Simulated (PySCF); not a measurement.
# InN (triplet): changing the method

Aim: see what other levels and later steps give for InN (triplet).

Method: method and basis as typed in the scripts; program: PySCF 2.14.0.

6 further runs of the same task are left out: 1 for a known fault of the program, 5 that didn't finish.

## Step 1: Starting geometry

InN (triplet): 2 atoms, charge 0, spin multiplicity 3.

Bond lengths: In1–N2 2.352 Å.

## Step 2: Base script

input.py reads:

```python
from pyscf import gto, scf, tdscf

mol = gto.M(
    atom='In 0 0 0; N 0 0 2.352',
    basis='crenbl',
    ecp={'In': 'crenbl', 'N': 'crenbl'},
    charge=0,
    spin=2,
    verbose=3,
)
mf = scf.UHF(mol)
mf.kernel()
td = tdscf.TDHF(mf)
td.nstates = 5
td.kernel()
td.analyze(verbose=3)
mf.dip_moment()
print('orbital energies (hartree):', [e[max(0, n-3):n+3].round(4) for e, n in zip(mf.mo_energy, mol.nelec)])
```

Launch:

```console
python input.py
```

Log:

```text
converged SCF energy = -66.2708469940123  <S^2> = 2.1395608  2S+1 = 3.0916409
Excitation energies (eV)
[0.32409148 0.32409148 1.83903    1.83903    2.96875466]

** Excitation energies and oscillator strengths **
Excited State   1:      0.32409 eV   3825.59 nm  f=0.0007
Excited State   2:      0.32409 eV   3825.59 nm  f=0.0007
Excited State   3:      1.83903 eV    674.18 nm  f=0.0014
Excited State   4:      1.83903 eV    674.18 nm  f=0.0014
Excited State   5:      2.96875 eV    417.63 nm  f=0.1118
Dipole moment(X, Y, Z, Debye):  0.00000, -0.00000, -2.96306
orbital energies (hartree): [array([-0.4689, -0.4677, -0.3289,  0.0203,  0.0203,  0.0851]), array([-0.7279, -0.4149, -0.2465,  0.0078,  0.0078,  0.1081])]
```

Run time: 7.6 s. Hardware: 1 thread, shared host.

It gives: E(SCF) = -66.270847 Eh, ⟨S²⟩ = 2.140, μ = 2.96 D, excitations 0.32, 0.32, 1.84, 1.84, 2.97 eV.

The bond length is a typed value, not an optimised one. The triplet is typed in the script; nothing here shows that it is the ground state.

The absorption lines that the run found.

| excitation energy (eV) | relative intensity |
| --- | --- |
| 0.32 | 1 |
| 1.84 | 3 |
| 2.97 | 100 |

## Step 3: Population analysis

Variant 1 changes step after the SCF: tddft → analyze.

Changes to input.py since step 2:

```diff
@@ -1,2 +1,2 @@
-from pyscf import gto, scf, tdscf
+from pyscf import gto, scf
 
@@ -12,6 +12,3 @@
 mf.kernel()
-td = tdscf.TDHF(mf)
-td.nstates = 5
-td.kernel()
-td.analyze(verbose=3)
+mf.mulliken_pop()
 mf.dip_moment()
```

Launch:

```console
python input.py
```

Log:

```text
converged SCF energy = -66.2708469940123  <S^2> = 2.1395608  2S+1 = 3.0916409
 ** Mulliken pop       alpha | beta **
pop of  0 In 5s       -0.30261 | -0.29330
pop of  0 In 6s        0.56360 | 0.55318
pop of  0 In 7s        0.71876 | 0.68150
pop of  0 In 5px      -0.00016 | 0.00001
pop of  0 In 5py      -0.00016 | 0.00001
pop of  0 In 5pz      -0.00314 | -0.01072
pop of  0 In 6px       0.00753 | 0.00001
pop of  0 In 6py       0.00753 | 0.00001
pop of  0 In 6pz       0.10446 | 0.36007
pop of  0 In 7px       0.00746 | -0.00000
pop of  0 In 7py       0.00746 | -0.00000
pop of  0 In 7pz       0.01556 | 0.11080
pop of  0 In 4dxy      0.25517 | 0.25515
pop of  0 In 4dyz      0.25694 | 0.25453
pop of  0 In 4dz^2     0.25926 | 0.25571
pop of  0 In 4dxz      0.25694 | 0.25453
pop of  0 In 4dx2-y2    0.25517 | 0.25515
pop of  0 In 5dxy      0.45150 | 0.45153
pop of  0 In 5dyz      0.45370 | 0.45064
pop of  0 In 5dz^2     0.45623 | 0.45110
pop of  0 In 5dxz      0.45370 | 0.45064
pop of  0 In 5dx2-y2    0.45150 | 0.45153
pop of  0 In 6dxy      0.25511 | 0.25536
pop of  0 In 6dyz      0.25188 | 0.25354
pop of  0 In 6dz^2     0.24920 | 0.25131
pop of  0 In 6dxz      0.25188 | 0.25354
pop of  0 In 6dx2-y2    0.25511 | 0.25536
pop of  0 In 7dxy      0.03822 | 0.03796
pop of  0 In 7dyz      0.04270 | 0.04114
pop of  0 In 7dz^2     0.04843 | 0.05958
pop of  0 In 7dxz      0.04270 | 0.04114
pop of  0 In 7dx2-y2    0.03822 | 0.03796
pop of  1 N 2s       -0.03183 | -0.02743
pop of  1 N 3s        0.51827 | 0.42703
pop of  1 N 4s        0.21157 | 0.20706
pop of  1 N 5s        0.29453 | 0.33966
pop of  1 N 2px       0.01555 | 0.00000
pop of  1 N 2py       0.01555 | 0.00000
pop of  1 N 2pz       0.01416 | 0.00751
pop of  1 N 3px       0.17253 | 0.00001
pop of  1 N 3py       0.17253 | 0.00001
pop of  1 N 3pz       0.15629 | 0.08457
pop of  1 N 4px       0.44911 | 0.00004
pop of  1 N 4py       0.44911 | 0.00004
pop of  1 N 4pz       0.41847 | 0.24055
pop of  1 N 5px       0.34276 | 0.00008
pop of  1 N 5py       0.34276 | 0.00008
pop of  1 N 5pz       0.30879 | 0.30182
In total            10.00000 | 8.00000
 ** Mulliken atomic charges   ( Nelec_alpha | Nelec_beta ) **
charge of  0In =      0.43117  (     6.14985      6.41898 )
charge of  1N =     -0.43117  (     3.85015      1.58102 )
Dipole moment(X, Y, Z, Debye):  0.00000, -0.00000, -2.96306
orbital energies (hartree): [array([-0.4689, -0.4677, -0.3289,  0.0203,  0.0203,  0.0851]), array([-0.7279, -0.4149, -0.2465,  0.0078,  0.0078,  0.1081])]
```

Wall time 0.67 s (1 thread, shared host).

Outcome: E(SCF) = -66.270847 Eh (no change), ⟨S²⟩ = 2.140, μ = 2.96 D.

## Step 4: MP2

Variant 2 changes step after the SCF: tddft → mp2.

Changes to input.py since step 2:

```diff
@@ -1,2 +1,2 @@
-from pyscf import gto, scf, tdscf
+from pyscf import gto, scf, mp
 
@@ -12,6 +12,3 @@
 mf.kernel()
-td = tdscf.TDHF(mf)
-td.nstates = 5
-td.kernel()
-td.analyze(verbose=3)
+mp.MP2(mf).kernel()
 mf.dip_moment()
```

Launch:

```console
python input.py
```

Log:

```text
converged SCF energy = -66.2708469940123  <S^2> = 2.1395608  2S+1 = 3.0916409
E(UMP2) = -66.5343689753531  E_corr = -0.263521981340776
E(SCS-UMP2) = -66.5227819421638  E_corr = -0.251934948151467
Dipole moment(X, Y, Z, Debye):  0.00000, -0.00000, -2.96306
orbital energies (hartree): [array([-0.4689, -0.4677, -0.3289,  0.0203,  0.0203,  0.0851]), array([-0.7279, -0.4149, -0.2465,  0.0078,  0.0078,  0.1081])]
```

Wall time 0.88 s (1 thread, shared host).

Result: E(SCF) = -66.270847 Eh (no change), E(MP2) − E(SCF) = -0.26352 Eh, ⟨S²⟩ = 2.140, μ = 2.96 D (of the SCF density).

## Step 5: Stability test

Variant 3 changes step after the SCF: tddft → stability.

Changes to input.py since step 2:

```diff
@@ -1,2 +1,2 @@
-from pyscf import gto, scf, tdscf
+from pyscf import gto, scf
 
@@ -12,6 +12,3 @@
 mf.kernel()
-td = tdscf.TDHF(mf)
-td.nstates = 5
-td.kernel()
-td.analyze(verbose=3)
+mf.stability(internal=True, external=True)
 mf.dip_moment()
```

Launch:

```console
python input.py
```

Log:

```text
converged SCF energy = -66.2708469940123  <S^2> = 2.1395608  2S+1 = 3.0916409
<class 'pyscf.scf.uhf.UHF'> wavefunction is stable in the internal stability analysis
<class 'pyscf.scf.uhf.UHF'> wavefunction is stable in the real -> complex stability analysis
<class 'pyscf.scf.uhf.UHF'> wavefunction is stable in the UHF/UKS -> GHF/GKS stability analysis
Dipole moment(X, Y, Z, Debye):  0.00000, -0.00000, -2.96306
orbital energies (hartree): [array([-0.4689, -0.4677, -0.3289,  0.0203,  0.0203,  0.0851]), array([-0.7279, -0.4149, -0.2465,  0.0078,  0.0078,  0.1081])]
```

Wall time 1.4 s (1 thread, shared host).

This run: E(SCF) = -66.270847 Eh (no change), ⟨S²⟩ = 2.140, μ = 2.96 D, internal stable; real -> complex stable; UHF/UKS -> GHF/GKS stable.

## Step 6: ROHF

Variant 4 changes SCF type: UHF → ROHF.

Changes to input.py since step 2:

```diff
@@ -10,3 +10,3 @@
 )
-mf = scf.UHF(mol)
+mf = scf.ROHF(mol)
 mf.kernel()
@@ -17,2 +17,2 @@
 mf.dip_moment()
-print('orbital energies (hartree):', [e[max(0, n-3):n+3].round(4) for e, n in zip(mf.mo_energy, mol.nelec)])
+print('orbital energies (hartree):', mf.mo_energy[..., max(0, mol.nelec[1]-3):mol.nelec[0]+3].round(4))
```

Launch:

```console
python input.py
```

Log:

```text
converged SCF energy = -66.2635199184769
Excitation energies (eV)
[0.34748348 0.34748348 1.7536748  1.7536748  2.94176528]

** Excitation energies and oscillator strengths **
Excited State   1:      0.34748 eV   3568.06 nm  f=0.0000
Excited State   2:      0.34748 eV   3568.06 nm  f=0.0000
Excited State   3:      1.75367 eV    707.00 nm  f=0.0012
Excited State   4:      1.75367 eV    707.00 nm  f=0.0012
Excited State   5:      2.94177 eV    421.46 nm  f=0.0064
Dipole moment(X, Y, Z, Debye):  0.00000,  0.00000, -3.55642
orbital energies (hartree): [-0.8766 -0.4307 -0.2926 -0.1088 -0.1088  0.0247  0.0247  0.0913]
```

Run time: 8.3 s. Hardware: 1 thread, shared host.

Result: E(SCF) = -66.263520 Eh (+0.1994 eV from the base), μ = 3.56 D, excitations 0.35, 0.35, 1.75, 1.75, 2.94 eV.

The absorption lines that the run found.

excitation energy (eV) (relative intensity): 1.75 (38), 2.94 (100)

## Step 7: All runs together

| run | E(SCF) (hartree) | from base (eV) | SCF dipole (D) | after the SCF |
| --- | --- | --- | --- | --- |
| base | -66.270847 | 0 | 2.96 | lowest root found 0.32 eV |
| population analysis | -66.270847 | 0.0000 | 2.96 | n/a |
| MP2 | -66.270847 | 0.0000 | 2.96 | MP2 correlation -7.171 eV |
| stability test | -66.270847 | 0.0000 | 2.96 | stable |
| ROHF | -66.263520 | +0.1994 | 3.56 | lowest root found 0.35 eV |

Wall time on 1 thread, shared host, start-up included: base 7.6 s; population analysis 0.67 s; MP2 0.88 s; stability test 1.4 s; ROHF 8.3 s.

**Reading.** Total energies from different bases, Hamiltonians or methods carry different errors, so properties are taken as differences within one set-up.
